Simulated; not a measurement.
# ZrIn2: the cost of one run

Method: DFT PBE, scalar-relativistic, plane waves, PAW.

1 further run of the same task is left out (it didn't finish).

**1. The starting structure**

The structure is tetragonal, space group I4/mmm (No. 139). Conventional cell: a = 3.765 Å, b = 3.765 Å, c = 9.235 Å, α = 90.00°, β = 90.00°, γ = 90.00°. Zr (site symmetry 4/mmm) is surrounded by 10 In at 3.07 to 3.09 Å. In (site symmetry 4mm) is surrounded by 5 In at 3.05 to 3.09 Å and 5 Zr at 3.07 to 3.09 Å.

As a file:

```cif
data_structure
_symmetry_space_group_name_H-M 'I4/mmm'
_symmetry_Int_Tables_number 139
_cell_length_a 3.7646
_cell_length_b 3.7646
_cell_length_c 9.2351
_cell_angle_alpha 90.000
_cell_angle_beta 90.000
_cell_angle_gamma 90.000
_cell_volume 130.88
loop_
_atom_site_label
_atom_site_type_symbol
_atom_site_symmetry_multiplicity
_atom_site_Wyckoff_symbol
_atom_site_fract_x
_atom_site_fract_y
_atom_site_fract_z
_atom_site_occupancy
Zr1 Zr 2 a 0.00000 0.00000 0.00000 1
In1 In 4 e 0.50000 0.50000 0.16500 1
```

(A quick probe on a coarse mesh, which set the mesh and smearing, is not shown.)

**3. A loose first relaxation**

File input.yaml:

```yaml
crystal:
  lattice:
    - [-1.8823081092, 1.8823081092, 4.6175370805]
    - [1.8823081092, -1.8823081092, 4.6175370805]
    - [1.8823081092, 1.8823081092, -4.6175370805]
  atoms:
    - { symbol: Zr, position: [0.0, 0.0, 0.0] }
    - { symbol: In, position: [0.665, 0.665, 0.0] }
    - { symbol: In, position: [0.335, 0.335, 0.0] }
basis:
  ecutwfc: 420
kpoints:
  mp_grid: { grid: [6, 6, 6] }
hamiltonian:
  xc: pbe
scf:
  occupations: { method: gaussian, width: 0.1 }
  lower_state_search: "off"
output:
  forces: true
  stress: true
  eigenvalues: true
relax:
  adjacent_minimum: "off"
  f_tol: 0.04
  max_steps: 70
  cell: { stress_tol: 0.4 }
```

Run with:

```console
$ dft run input.yaml --threads 1 --pin off --max-ram 2560MiB --backend cpu --events-out ev --progress --plain --runs-dir out
```

**Question.** How long does this run take on 1 thread of Arm Neoverse V1, shared host, and how much memory does it need?

About 60 s, with a peak of 0.37 GiB.
